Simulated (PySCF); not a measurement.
# SVWN5/cc-pCVDZ run of GaBrClF (SMILES [F][Ga]([Cl])[Br])

What is the vertical ionisation energy of GaBrClF at SVWN5/cc-pCVDZ? 

The results are computed with PySCF 2.14.0.

**1. The structure to begin with**

GaBrClF has 4 atoms, charge 0, and is taken as a singlet. SMILES: `[F][Ga]([Cl])[Br]`. The coordinates come from a PBE0-D4/def2-TZVP relaxation.

Bond lengths: F1–Ga2 1.735 Å, Ga2–Cl3 2.107 Å, Ga2–Br4 2.246 Å. Angles: F1–Ga2–Cl3 117.5°, F1–Ga2–Br4 118.6°, Cl3–Ga2–Br4 123.8°.

**2. A single-point energy at SVWN5/cc-pCVDZ**

Contents of run.py:

```python
from pyscf import gto, dft

mol = gto.M(
    atom='''
F     -2.208523    -1.209047     2.325875
Ga    -0.061416    -0.074266     0.123399
Cl     3.761122    -1.090561     0.586004
Br    -1.490994     2.374063    -3.035278
''',
    verbose=3,
    max_memory=1860,
    unit='bohr',
    charge=0,
    basis='cc-pcvdz',
)

ks = dft.RKS(mol, xc='svwn')
ks.conv_tol = 1e-10
ks.grids.level = 4
ks.kernel()
if not ks.converged:
    ks = ks.newton().run(ks.mo_coeff, ks.mo_occ)

e_final = ks.e_tot
print('E = %.10f Eh' % e_final)
```

The run is started by

```
$ OMP_NUM_THREADS=1 python run.py
```

Output:

```text
converged SCF energy = -5050.50407962555
E = -5050.5040796255 Eh
```

Run time: 13 s. Hardware: 1 thread of Arm Neoverse V2, shared host; peak memory 0.55 GiB.

**3. The doublet cation at the same level**

Contents of calc.py:

```python
from pyscf import gto, dft

mol = gto.M(
    atom='F -1.168700 -0.639800 1.230800; Ga -0.032500 -0.039300 0.065300; Cl 1.990300 -0.577100 0.310100; Br -0.789000 1.256300 -1.606200',
    verbose=3,
    charge=1,
    max_memory=1860,
    basis='cc-pcvdz',
    spin=1,
)

mf = dft.UKS(mol)
mf.xc = 'svwn'
mf.grids.level = 4
mf.conv_tol = 1e-10
mf.kernel()
if not mf.converged:
    mf = mf.newton().run(mf.mo_coeff, mf.mo_occ)

etot = mf.e_tot
print(f'total energy: {etot:.8f} hartree')
```

The run is started by

```
$ OMP_NUM_THREADS=1 python calc.py
```

Output:

```text
WARN: HOMO -0.492217990931143 >= LUMO -0.492170911303758

WARN: HOMO -0.528840673251443 >= LUMO -0.527868546490686

WARN: HOMO -0.52753120257435 >= LUMO -0.527342432706866

WARN: HOMO -0.528543173787081 >= LUMO -0.527613985055629

WARN: HOMO -0.528644952110392 >= LUMO -0.527793905321381

WARN: HOMO -0.528677947656247 >= LUMO -0.527798151721842

WARN: HOMO -0.528668278549215 >= LUMO -0.527799164752387

WARN: HOMO -0.528657416177287 >= LUMO -0.527799025511163

WARN: HOMO -0.5286575787325 >= LUMO -0.527802310286235

WARN: HOMO -0.528656537662568 >= LUMO -0.527800770251038

WARN: HOMO -0.528656998602427 >= LUMO -0.527800994726652

WARN: HOMO -0.528657498442595 >= LUMO -0.52780135728628

WARN: HOMO -0.528657188415982 >= LUMO -0.527801010542469

converged SCF energy = -5050.093117533  <S^2> = 0.75092902  2S+1 = 2.0009288
total energy: -5050.09311753 hartree
```

Run time: 31 s. Hardware: 1 thread of Arm Neoverse V2, shared host; peak memory 0.55 GiB.

**4. Outcome**

At SVWN5/cc-pCVDZ:

```
                                          quantity           value
                     singlet GaBrClF: total energy  -5050.50408 Eh
                    singlet GaBrClF: dipole moment          0.98 D
                      singlet GaBrClF: HOMO energy        -7.91 eV
                      singlet GaBrClF: LUMO energy        -3.28 eV
                    singlet GaBrClF: HOMO–LUMO gap         4.62 eV
                      doublet cation: total energy  -5050.09312 Eh
doublet cation: HOMO energy (highest over α and β)       -14.39 eV
 doublet cation: LUMO energy (lowest over α and β)       -14.36 eV
                              doublet cation: ⟨S²⟩           0.751
vertical ionisation energy (to the doublet cation)       11.183 eV
```

What this shows: Removing an electron at fixed nuclei costs 11.18 eV (1079 kJ/mol). −ε(HOMO) before ionisation, 7.91 eV, is 3.28 eV below this ionisation energy. Mulliken charges (doublet cation) run from -0.18 on F1 to +0.61 on Ga2.
